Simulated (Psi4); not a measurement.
# SiF3 (trifluorosilyl): U-wB97X-D/pcseg-1 (sweep point 2)

Aim: the energy change on altering one bond length of SiF3 (trifluorosilyl) at U-wB97X-D/pcseg-1 (sweep point 2), from 2 runs. The job is set up through a Python script.

The results are computed with Psi4 1.11.

**1. The system as given**

SiF3: 4 atoms, total charge 0, spin state doublet. As SMILES, `F[Si](F)F`. The shape is that of a GFN2-xTB optimisation.

Bond lengths: F1–Si2 1.590 Å, Si2–F3 1.590 Å, Si2–F4 1.590 Å. Angles: F1–Si2–F3 104.5°, F1–Si2–F4 104.3°, F3–Si2–F4 104.5°.

**2. A single-point energy at U-wB97X-D/pcseg-1 (sweep point 2)**

run.py reads:

```python
import psi4

psi4.set_memory(1600000000)
psi4.set_num_threads(1)
psi4.set_output_file('output.dat', False)

molecule = psi4.geometry("""
0 2
F      0.787890    -0.508980     1.119030
Si    -0.325240     0.244050     0.268860
F     -0.962750    -0.889100    -0.646850
F      0.500100     1.154030    -0.741040
units angstrom
symmetry c1
""")

psi4.set_options({
    'reference': 'uks',
    'puream': True,
    'scf_type': 'pk',
    'dft_radial_points': 99,
    'dft_spherical_points': 590,
    'maxiter': 150,
})

e, wfn = psi4.energy('wb97x-d/pcseg-1', return_wfn=True)
print(f'wb97x-d/pcseg-1 energy: {e:.10f} Eh')
```

Run with:

```console
$ python run.py
```

output.dat:

```text
[...]
  Running in c1 symmetry.
[...]
  Nuclear repulsion =  176.933542927181890
[...]
  Multiplicity = 2
[...]
  Nalpha       = 21
  Nbeta        = 20
[...]
    Number of basis functions: 60
[...]
   @UKS iter   1:  -588.84151004009379   -5.49841e-01   1.02928e-02 DIIS/ADIIS
[...]
   @UKS iter   8:  -588.96903379437754   -2.51202e-09   5.51974e-07 DIIS
[...]
   @S^2 Observed:                7.510436526E-01
[...]
    Orbital Energies [Eh]
    ---------------------
    Alpha Occupied:
       1A    -66.406420     2A    -24.825980     3A    -24.825796
       4A    -24.825716     5A     -5.531013     6A     -3.879747
       7A     -3.879470     8A     -3.879466     9A     -1.355675
      10A     -1.326187    11A     -1.325953    12A     -0.702419
      13A     -0.626185    14A     -0.626008    15A     -0.601935
      16A     -0.572014    17A     -0.571916    18A     -0.541908
      19A     -0.541694    20A     -0.525157    21A     -0.375955
    Alpha Virtual:
      22A      0.093179    23A      0.093574    24A      0.153542
      25A      0.222707    26A      0.300012    27A      0.300397
[...]
  @UKS Final Energy:  -588.96903379437754
   => Energetics <=
    Nuclear Repulsion Energy =            176.9335429271818896
    One-Electron Energy =               -1171.0377573084774667
    Two-Electron Energy =                 442.7122526556133266
    DFT Exchange-Correlation Energy =     -37.5766783428876110
    Empirical Dispersion Energy =          -0.0003937258076022
    VV10 Nonlocal Energy =                  0.0000000000000000
    Total Energy =                       -588.9690337943774239
[...]
 Multipole Moments:
 ------------------------------------------------------------------------------------
     Multipole            Electronic (a.u.)      Nuclear  (a.u.)        Total (a.u.)
 ------------------------------------------------------------------------------------
 L = 1.  Multiply by 2.5417464519 to convert [e a0] to [Debye]
 Dipole X            :         -0.1458787           -0.4104166           -0.5562953
 Dipole Y            :          0.1079527            0.3079639            0.4159166
 Dipole Z            :          0.1197278            0.3392714            0.4589992
 Magnitude           :                                                    0.8325451
[...]
```

On the terminal:

```text
wb97x-d/pcseg-1 energy: -588.9690337944 Eh
```

Wall time 6.6 s (1 thread of Intel Xeon 6975P-C (Granite Rapids), shared host); peak memory 0.58 GiB.

**3. The distorted shape**

run.py reads:

```python
import psi4

psi4.set_memory('1600 MB')
psi4.set_num_threads(1)
psi4.set_output_file('run.log', False)

m = psi4.geometry("""
0 2
F      1.297900     0.397544     1.851601
Si     0.184770     1.150574     1.001431
F     -0.962750    -0.889100    -0.646850
F      1.010110     2.060554    -0.008469
symmetry c1
""")

options = {'basis': 'pcseg-1', 'reference': 'uks', 'puream': True, 'scf_type': 'pk', 'dft_radial_points': 99, 'dft_spherical_points': 590, 'maxiter': 150}
psi4.set_options(options)

E = psi4.energy('wb97x-d')
print(f'total energy {E:.8f} hartree = {E * 27.211386:.5f} eV')
```

Run with:

```console
$ python run.py
```

run.log:

```text
[...]
  Running in c1 symmetry.
[...]
  Nuclear repulsion =  147.985723597815877
[...]
  Multiplicity = 2
[...]
  Nalpha       = 21
  Nbeta        = 20
[...]
    Number of basis functions: 60
[...]
   @UKS iter   1:  -588.52332434747916   -6.94715e-01   1.29249e-02 DIIS/ADIIS
[...]
   @UKS iter  18:  -588.83016599874679   -8.21462e-08   4.51815e-07 DIIS
[...]
   @S^2 Observed:                7.834165468E-01
[...]
    Orbital Energies [Eh]
    ---------------------
    Alpha Occupied:
       1A    -66.404283     2A    -24.843682     3A    -24.843639
       4A    -24.822425     5A     -5.528039     6A     -3.877486
       7A     -3.876280     8A     -3.872898     9A     -1.361568
      10A     -1.341279    11A     -1.263092    12A     -0.699445
      13A     -0.631875    14A     -0.602053    15A     -0.598109
      16A     -0.567990    17A     -0.566978    18A     -0.551822
      19A     -0.498893    20A     -0.498377    21A     -0.410028
    Alpha Virtual:
      22A     -0.025788    23A      0.067752    24A      0.095213
      25A      0.218324    26A      0.259186    27A      0.308215
[...]
  @UKS Final Energy:  -588.83016599874679
   => Energetics <=
    Nuclear Repulsion Energy =            147.9857235978158769
    One-Electron Energy =               -1113.3775424611778817
    Two-Electron Energy =                 414.0005475810225448
    DFT Exchange-Correlation Energy =     -37.4383676762354938
    Empirical Dispersion Energy =          -0.0005270401718753
    VV10 Nonlocal Energy =                  0.0000000000000000
    Total Energy =                       -588.8301659987467929
[...]
 Multipole Moments:
 ------------------------------------------------------------------------------------
     Multipole            Electronic (a.u.)      Nuclear  (a.u.)        Total (a.u.)
 ------------------------------------------------------------------------------------
 L = 1.  Multiply by 2.5417464519 to convert [e a0] to [Debye]
 Dipole X            :          0.1753285           -0.2495227           -0.0741942
 Dipole Y            :          0.1308829            0.5939470            0.7248299
 Dipole Z            :          0.0901857            0.5703771            0.6605629
 Magnitude           :                                                    0.9834767
[...]
```

On the terminal:

```text
total energy -588.83016600 hartree = -16022.88494 eV
```

Wall time 9.9 s (1 thread of Intel Xeon 6975P-C (Granite Rapids), shared host); peak memory 0.54 GiB.

**4. What came out**

At U-wB97X-D/pcseg-1 (sweep point 2):

```
                                                          quantity          value
                                         first shape: total energy  -588.96903 Eh
                                        first shape: dipole moment         2.12 D
                   first shape: HOMO energy (highest over α and β)      -10.23 eV
                    first shape: LUMO energy (lowest over α and β)       -2.80 eV
                                    first shape: dispersion energy   -1.03 kJ/mol
                                                 first shape: ⟨S²⟩          0.751
                                     distorted shape: total energy  -588.83017 Eh
                                    distorted shape: dipole moment         2.50 D
               distorted shape: HOMO energy (highest over α and β)      -10.84 eV
                distorted shape: LUMO energy (lowest over α and β)       -4.46 eV
                                distorted shape: dispersion energy   -1.38 kJ/mol
                                             distorted shape: ⟨S²⟩          0.783
energy change with the Si2–F3 bond stretched from 1.590 to 2.862 Å       3.779 eV
```

What this shows: With the Si2–F3 bond stretched from 1.590 to 2.862 Å the energy rises by 3.78 eV (87 kcal/mol). The first shape isn't relaxed at this level, so the change isn't measured from a minimum.
